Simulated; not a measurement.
# Cd2Pt: one candidate structure

Where does Cd2Pt go from the start given, MoSi2 (C11b) type (I4/mmm, No. 139)?

Program: an electronic-structure code. Level of theory: DFT PBE, scalar-relativistic, plane waves, PAW. These are calculated values, not measurements.

**1. The starting structure**

Symmetry: I4/mmm, No. 139, tetragonal system. The conventional cell has a = 3.671 Å, b = 3.671 Å, c = 9.006 Å, α = 90.00°, β = 90.00°, γ = 90.00°. Cd (site symmetry 4mm) has 5 Cd at 2.97 to 3.01 Å and 5 Pt at 2.99 to 3.02 Å as nearest neighbours. Around Pt (site symmetry 4/mmm) lie 10 Cd at 2.99 to 3.02 Å.

Coordinates:

```
Cd Pt
1.0
    -1.83565    1.83565    4.50307
     1.83565   -1.83565    4.50307
     1.83565    1.83565   -4.50307
Cd Pt
2 1
Direct
  0.66500 0.66500 0.00000
  0.33500 0.33500 0.00000
  0.00000 0.00000 0.00000
```

**2. Probe: one point at the start**

input.yaml

```yaml
crystal:
  lattice:
    - [-1.8356479843, 1.8356479843, 4.5030739614]
    - [1.8356479843, -1.8356479843, 4.5030739614]
    - [1.8356479843, 1.8356479843, -4.5030739614]
  atoms:
    - { symbol: Cd, position: [0.665, 0.665, 0.0] }
    - { symbol: Cd, position: [0.335, 0.335, 0.0] }
    - { symbol: Pt, position: [0.0, 0.0, 0.0] }
basis:
  ecutwfc: 420
kpoints:
  mp_grid: { grid: [8, 8, 8] }
hamiltonian:
  xc: pbe
scf:
  occupations: { method: gaussian, width: 0.1 }
  lower_state_search: "off"
output:
  forces: true
  stress: true
  eigenvalues: true
```

The run is started by

```sh
> dft run input.yaml --threads 1 --pin off --max-ram 2560MiB --backend cpu --events-out ev --progress --plain --runs-dir out
```

What it wrote (excerpt; [...] marks lines left out):

```text
Warning: RAYON_NUM_THREADS=1 ignored (pool sized by the plan → 1); use --threads N
[...]
Pseudopotentials: kind: paw
Pseudopotential: Cd, paw, valence charge 20, recommended cutoff 420 eV (normal), Cd.paw
Pseudopotential: Pt, paw, valence charge 18, recommended cutoff 420 eV (normal), Pt.paw
Functional definition: PBE
[...]
Crystal: 3 atoms, lattice volume = 60.694 Å³
Basis set: ecut = 420 eV, 1203 PW (Γ), FFT grids on a1+a3, a2+a3, a3, exchange–correlation on 50×50×72 points (8 copies of the dense FFT grid, shifted against one another)
Bands: 35, of which v1, the nominal top of the filled ones, is band 29 counted from 1 (28 counted from 0)
Symmetry: 16 space group operations
[...]
SCF iter   6: F=-29032.405643 eV  HF=-29032.405643 eV  |F-HF|=2.70e-8  |Δ(HF+E_count)|=   2.34e-8  Δρ=1.32e-5  dr2=7.62e-8  ethr=1.72e-10  ⟨swp⟩=6.2  Hψ=8349  notcnv=0
[...]
SCF converged after 6 iterations
Free energy (F): -29032.405643 eV
[...]
E sigma→0 (E₀):  -29032.402335 eV
Entropy (-TS):   -0.006615 eV (-2.205 meV/atom)
Fermi energy:    15.535000 eV
[...]
--- Forces (eV/Å), atoms counted from 1 ---
  atom   1  Cd    -0.00000000     0.00000000    -0.34554045
  atom   2  Cd    -0.00000000     0.00000000     0.34554045
  atom   3  Pt     0.00000000     0.00000000     0.00000000
[...]
--- Stress (GPa, compression-positive) ---
       -6.017577       0.000000       0.000000
        0.000000      -6.017577      -0.000000
        0.000000       0.000000      -6.214696
  P = ⅓ Tr σ = -6.0833 GPa (-60.833 kbar)
--- Band table (eV; the first three rows and the last of 59) ---
[...]
```

Run time: 6.5 s. Hardware: 1 thread of Arm Neoverse V2, shared host; peak memory 0.35 GiB.

The probe gives pressure -6.1 GPa, largest force 0.35 eV/Å, gap on this mesh none (metal). Stress or forces are large, so a loose relaxation on a coarse mesh comes first.

(Continued in part 2 of 3.)
